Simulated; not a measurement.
# KHf3: candidate structures, part 3 of 4

Aim: relax 2 candidate structures of KHf3 by the same steps and rank them by energy.

DFT PBE, scalar-relativistic, plane waves, PAW. Earlier steps stand in the parts before.

## 4. Variant: dr2_threshold 1.0e-06

The input, input.yaml:

```yaml
crystal:
  lattice:
    - [0.0, 3.6926066465, 3.6926066465]
    - [3.6926066465, 0.0, 3.6926066465]
    - [3.6926066465, 3.6926066465, 0.0]
  atoms:
    - { symbol: K, position: [0.0, 0.0, 0.0] }
    - { symbol: Hf, position: [0.5, 0.5, 0.5] }
    - { symbol: Hf, position: [0.25, 0.25, 0.25] }
    - { symbol: Hf, position: [0.75, 0.75, 0.75] }
basis:
  ecutwfc: 420
kpoints:
  mp_grid: { grid: [10, 10, 10] }
hamiltonian:
  xc: pbe
scf:
  occupations: { method: gaussian, width: 0.1 }
  convergence: { dr2_threshold: 1.0e-06 }
output:
  forces: true
  eigenvalues: true
  stress: true
```

Launch:

```sh
> dft run input.yaml --threads 1 --pin off --max-ram 2560MiB --backend cpu --events-out ev --progress --plain --runs-dir out
```

Output, shortened:

```text
Warning: scf.convergence.dr2_threshold = 1e-6 eV is looser than this run's default, which is 1e-7 eV or tighter. The error in the forces grows as the threshold's square root, so leave the key out unless less accurate forces are enough
Warning: output.stress: scf.convergence.dr2_threshold = 1e-6 eV is looser than the 4e-10 eV advised for a printed stress (1e-10 eV for each atom of the cell: 4). What an SCF threshold leaves in a stress goes as its square root, and in the free energy as the threshold itself, and one [...]
Warning: RAYON_NUM_THREADS=1 ignored (pool sized by the plan → 1); use --threads N
[...]
Pseudopotentials: kind: paw
[...]
SCF converged after 7 iterations
Free energy (F): -48697.342390 eV
[...]
E sigma→0 (E₀):  -48697.318095 eV
Entropy (-TS):   -0.048591 eV (-12.148 meV/atom)
Fermi energy:    14.962947 eV
[...]
--- Forces (eV/Å), atoms counted from 1 ---
  atom   1  K     -0.00000000     0.00000000    -0.00000000
  atom   2  Hf     0.00000000    -0.00000000    -0.00000000
  atom   3  Hf     0.00000000     0.00000000     0.00000000
  atom   4  Hf     0.00000000     0.00000000     0.00000000
[...]
--- Stress (GPa, compression-positive) ---
       -0.008101      -0.000000      -0.000000
       -0.000000      -0.008101       0.000000
        0.000000       0.000000      -0.008101
  P = ⅓ Tr σ = -0.0081 GPa (-0.081 kbar)
--- Band table (eV; the first three rows and the last of 47) ---
[...]
```

Run time: 17 s. Hardware: 1 thread of Arm Neoverse V1, shared host; peak memory 0.47 GiB.

| run | ending | energy change | pressure (GPa) | gap (eV) | force (eV/Å) | cycles | time |
| --- | --- | --- | --- | --- | --- | --- | --- |
| step 3 | converged | 0 | 0.0 | 0.00 | 0.00 | - | 1.7 min |
| variant | converged | 0.0 meV/atom | 0.0 | 0.00 | 0.00 | 7 | 17 s |

With the changed convergence setting the energy agrees within 0.5 meV/atom.

## 5. Relaxing again on a mesh for the new cell (candidate A)

The input, input.yaml:

```yaml
crystal:
  lattice:
    - [0.0, 3.6926066465, 3.6926066465]
    - [3.6926066465, 0.0, 3.6926066465]
    - [3.6926066465, 3.6926066465, 0.0]
  atoms:
    - { symbol: K, position: [0.0, 0.0, 0.0] }
    - { symbol: Hf, position: [0.5, 0.5, 0.5] }
    - { symbol: Hf, position: [0.25, 0.25, 0.25] }
    - { symbol: Hf, position: [0.75, 0.75, 0.75] }
basis:
  ecutwfc: 420
kpoints:
  mp_grid: { grid: [12, 12, 12] }
hamiltonian:
  xc: pbe
scf:
  occupations: { method: gaussian, width: 0.1 }
output:
  forces: true
  stress: true
  eigenvalues: true
relax:
  adjacent_minimum: "off"
  f_tol: 0.01
  max_steps: 80
  cell: { stress_tol: 0.05 }
```

Launch:

```sh
> dft run input.yaml --threads 1 --pin off --max-ram 2560MiB --backend cpu --events-out ev --progress --plain --runs-dir out
```

Output, shortened:

```text
Warning: RAYON_NUM_THREADS=1 ignored (pool sized by the plan → 1); use --threads N
[...]
Pseudopotentials: kind: paw
Pseudopotential: K, paw, valence charge 9, recommended cutoff 420 eV (normal), K.paw
Pseudopotential: Hf, paw, valence charge 26, recommended cutoff 420 eV (normal), Hf.paw
Functional definition: PBE
[...]
Crystal: 4 atoms, lattice volume = 100.700 Å³
[...]
  F+E_penalty+E_count = -48697.34189816 eV   max|allowed force component| = 6.072e-18 eV/Å   (the final SCF, on the basis selected at the relaxed cell)
  cell:  # Å, volume = 100.6999 Å³
    - [0.0, 3.6926066465, 3.6926066465]
    - [3.6926066465, 0.0, 3.6926066465]
    - [3.6926066465, 3.6926066465, 0.0]
  atoms:
    - { symbol: K, position: [0.0, 0.0, 0.0] }
    - { symbol: Hf, position: [0.5, 0.5, 0.5] }
    - { symbol: Hf, position: [0.25, 0.25, 0.25] }
    - { symbol: Hf, position: [0.75, 0.75, 0.75] }
```

Wall time 55 s (1 thread of Arm Neoverse V1, shared host); peak memory 0.55 GiB.

Relaxation path:

| step | E - E(step 1) (eV/cell) | largest force component (eV/Å) | pressure (GPa) | volume (Å³) |
| --- | --- | --- | --- | --- |
| 1 | 0.0000 | 0.0000 | -0.01 | 100.70 |
| 2 | 0.0000 | 0.0000 | -0.01 | 100.70 |

Step 1 is the start. Step 2 repeats the geometry before it on a plane-wave basis chosen anew for that cell, so its energy need not be comparable with the rows above.

Lengths and angles in the start's conventional setting:

|  | before | after | change |
| --- | --- | --- | --- |
| a (Å) | 7.385 | 7.385 | 0.0 % |
| b (Å) | 7.385 | 7.385 | 0.0 % |
| c (Å) | 7.385 | 7.385 | 0.0 % |
| volume (Å³/atom) | 25.17 | 25.17 | 0.0 % |
| shortest distance (Å) | 3.198 | 3.198 | 0.0 % |
| space group (0.01 Å) | Fm-3m | Fm-3m | same |

The run keeps the 48 symmetry operations of the start, so it could not have lowered the symmetry.

## 6. The same system, input altered

input.yaml: that of step 5 with these lines changed.

```diff
@@ -18,10 +18,6 @@
   occupations: { method: gaussian, width: 0.1 }
+  max_iter: 2
 output:
   forces: true
+  eigenvalues: true
   stress: true
-  eigenvalues: true
-relax:
-  adjacent_minimum: "off"
-  f_tol: 0.01
-  max_steps: 80
-  cell: { stress_tol: 0.05 }
```

Launch:

```sh
> dft run input.yaml --threads 1 --pin off --max-ram 2560MiB --backend cpu --events-out ev --progress --plain --runs-dir out
```

Output:

```text
Warning: RAYON_NUM_THREADS=1 ignored (pool sized by the plan → 1); use --threads N
Engine: dft, aarch64-unknown-linux-gnu
Pseudopotentials: kind: paw
Pseudopotential: K, paw, valence charge 9, recommended cutoff 420 eV (normal), K.paw
Pseudopotential: Hf, paw, valence charge 26, recommended cutoff 420 eV (normal), Hf.paw
Functional definition: PBE
  parameter kappa = 0.804
  parameter beta = 0.06672455060314922
  exchange = pbe_x(kappa = kappa, mu = beta*pi^2/3)
  correlation = pbe_c(beta = beta)
Crystal: 4 atoms, lattice volume = 100.700 Å³
Basis set: ecut = 420 eV, 1989 PW (Γ), exchange–correlation on 72×72×72 points (8 copies of the dense FFT grid, shifted against one another)
Bands: 53, of which v1, the nominal top of the filled ones, is band 44 counted from 1 (43 counted from 0)
Symmetry: 48 space group operations
Space group: Fm-3m (ITA 225), of the structure as read, at distance tolerance 4.7e-5 Å
k-points: 72 of 1728
Non-local potential: K, projectors of the file, l = 0: 3, l = 1: 2, l = 2: 2
Non-local potential: Hf, projectors of the file, l = 0: 3, l = 1: 2, l = 2: 2, l = 3: 3
PAW form: soft (Blöchl's): semilocal exchange-correlation on the pseudo side does not see the compensation charge
PAW one-centre angular grid: K, 110 points (default); XC on 64 Gauss nodes
PAW one-centre angular grid: Hf, 590 points (default); XC on 64 Gauss nodes
Initial density: superposition of atomic densities (neutral atoms: chi_scale 0, normalization atom), corrected by the library's trained network
Initial wavefunctions: pseudopotential atomic-orbital guess
Functional: x = pbe(κ = 0.804, μ = 0.2195149727645171), c = pbe(β = 0.06672455060314922)
SCF iter   1: F=—  HF=-48697.357215 eV  |F-HF|=—  |Δ(HF+E_count)|=         —  Δρ=6.12e-3  dr2=9.62e-2  ethr=1.77e-3  ⟨swp⟩=5.2  Hψ=35144  notcnv=0
preconditioner: auto → Kerker (q_TF=auto, 2.663 Å⁻¹)  [metal: Δε(μ)=0.010 eV  Ē_g=17.208 eV  σ=0.100 eV  W_gap=0.06  n_scr=26 (ndim 8)  ℏωp=33.3 eV  f_vac=0.000  D(μ)=10.06/eV (n_scr^D=136)]
SCF iter   2: F=—  HF=-48697.347550 eV  |F-HF|=—  |Δ(HF+E_count)|=   9.67e-3  Δρ=3.73e-3  dr2=3.60e-2  ethr=1.11e-4  ⟨swp⟩=4.3  Hψ=21046  notcnv=0
Error: did not converge after 2 iterations: dr2 = 3.60e-2 (threshold 1.00e-7), under the density mixer `msr1`, which `scf.mixing.algorithm: auto` chose by the deck's other keys (type `scf.mixing.algorithm: msr1` to keep it); raise `scf.max_iter`, which need not help a stalled SCF, or adjust the mixing (`scf.mixing`) or, under a smearing, its width (`scf.occupations.width`, in either direction: another width is another result); this SCF holds its density and magnetisation to the symmetry operations that it keeps, and cannot end on a state that breaks one of them: if the state sought breaks one, re-run with `crystal.symmetry.detect: false`, without `crystal.symmetry.time_reversal: true`, on a non-collinear deck whose state breaks time reversal, with `crystal.symmetry.time_reversal: false` beside it (there exact exchange or a DFT+U term alone can polarise the run; a magnetic state wants starting moments), where the deck allows it (that run may end on another state, and need not converge either); this run sums exchange and correlation on more points than the dense box has (`basis.xc_grid`), where a deck that converges on the dense box may not converge: try another level (where the key is left out runs that use forces, runs that use the stress, dielectric runs by a finite field, finite-displacement phonons, runs of phonons.displacement_patterns under a GGA or a meta-GGA, phonons by method: dfpt, dielectric runs by the response, runs on support functions, runs on PAW files under a meta-GGA or a hybrid on one, runs at kind: all_electron or under a hybrid on a GGA, runs under a text's formulas of a gradient, and runs on PAW files that evaluate rPW86 or Becke's exchange or LYP's correlation can take a finer level, which can go by the root key accuracy; a number is taken as typed), or, where it is served, `1`, the dense box, on which forces and the stress change with where the atoms sit on the grid; a lower level also moves a field's Born charges, by the response (dielectric, § Limitations, in the input reference) or by a finite field; under a meta-GGA, try another mixer (`scf.mixing.algorithm: anderson` or `broyden`); mind that the stability of the state on which such a run converges can go unchecked at the default of `scf.lower_state_search`; see `basis.xc_grid`, Limitations — the other mixer that `auto` picks from is left to try (`scf.mixing.algorithm: broyden`); it can need more iterations, either can converge an SCF that the other leaves open, and the two can end on different states; the input reference at `scf.mixing.algorithm` says more, and from which start to try it
```

Run time: 16 s. Hardware: 1 thread of Arm Neoverse V1, shared host; peak memory 0.5 GiB.

Convergence of the two runs. The quantity is the density residual dr2, in eV.

| cycle | this run | step 5 |
| --- | --- | --- |
| 1 | 0.0962 | 0.0951 |
| 2 | 0.036 | 0.0364 |
| 3 | - | 7.5e-4 |
| 4 | - | 2.2e-4 |
| 5 | - | 1.9e-5 |
| 6 | - | 8.1e-7 |
| 7 | - | 1.0e-7 |
| 8 | - | 4.8e-8 |
| 9 | - | 6.5e-9 |

## 7. Why it ended so

No self-consistency after 2 cycles. The density residual dr2 fell from 0.0962 to 0.036 eV (threshold 1.0e-7) and was still falling. Its numbers are not properties of the system.

In the input, scf.max_iter is 2. The limit on iterations ended the loop before it was done.

Fix: delete scf.max_iter (the default then holds).

## 8. Candidate B: Cu3Au (L1_2) type (Pm-3m, No. 221)

Symmetry: Pm-3m, No. 221, cubic system. Conventional cell: a = 4.534 Å, b = 4.534 Å, c = 4.534 Å, α = 90.00°, β = 90.00°, γ = 90.00°. K (site symmetry m-3m) is surrounded by 12 Hf at 3.21 Å. Hf (site symmetry 4/mmm) is surrounded by 4 K at 3.21 Å and 8 Hf at 3.21 Å.

```xyz
4
Lattice="4.5335 0.0000 0.0000 0.0000 4.5335 0.0000 0.0000 0.0000 4.5335" Properties=species:S:1:pos:R:3 pbc="T T T"
K     0.0000    0.0000    0.0000
Hf    0.0000    2.2668    2.2668
Hf    2.2668    0.0000    2.2668
Hf    2.2668    2.2668    0.0000
```

## 9. Probe: one point at the start (candidate B)

The input, input.yaml:

```yaml
crystal:
  lattice:
    - [4.5335347521, 0.0, 0.0]
    - [0.0, 4.5335347521, 0.0]
    - [0.0, 0.0, 4.5335347521]
  atoms:
    - { symbol: K, position: [0.0, 0.0, 0.0] }
    - { symbol: Hf, position: [0.0, 0.5, 0.5] }
    - { symbol: Hf, position: [0.5, 0.0, 0.5] }
    - { symbol: Hf, position: [0.5, 0.5, 0.0] }
basis:
  ecutwfc: 420
kpoints:
  mp_grid: { grid: [4, 4, 4] }
hamiltonian:
  xc: pbe
scf:
  occupations: { method: gaussian, width: 0.1 }
  lower_state_search: "off"
output:
  forces: true
  stress: true
  eigenvalues: true
```

Launch:

```sh
> dft run input.yaml --threads 1 --pin off --max-ram 2560MiB --backend cpu --events-out ev --progress --plain --runs-dir out
```

Output, shortened:

```text
Warning: RAYON_NUM_THREADS=1 ignored (pool sized by the plan → 1); use --threads N
[...]
Pseudopotentials: kind: paw
Pseudopotential: K, paw, valence charge 9, recommended cutoff 420 eV (normal), K.paw
Pseudopotential: Hf, paw, valence charge 26, recommended cutoff 420 eV (normal), Hf.paw
Functional definition: PBE
[...]
Crystal: 4 atoms, lattice volume = 93.177 Å³
[...]
--- Forces (eV/Å), atoms counted from 1 ---
  atom   1  K     -0.00000000     0.00000000     0.00000000
  atom   2  Hf     0.00000000     0.00000000     0.00000000
  atom   3  Hf    -0.00000000    -0.00000000     0.00000000
  atom   4  Hf    -0.00000000    -0.00000000    -0.00000000
[...]
--- Stress (GPa, compression-positive) ---
        5.299639       0.000000       0.000000
        0.000000       5.299639       0.000000
        0.000000       0.000000       5.299639
  P = ⅓ Tr σ = 5.2996 GPa (52.996 kbar)
--- Band table (eV; the first three rows and the last of 10) ---
[...]
```

It took 3.1 s on 1 thread of Arm Neoverse V1, shared host; peak memory 0.35 GiB.

Read-out: pressure 5.3 GPa, largest force 0.00 eV/Å, gap on this mesh none (metal). Stress or forces are large, so a loose relaxation on a coarse mesh comes first.

(Continued in part 4 of 4.)
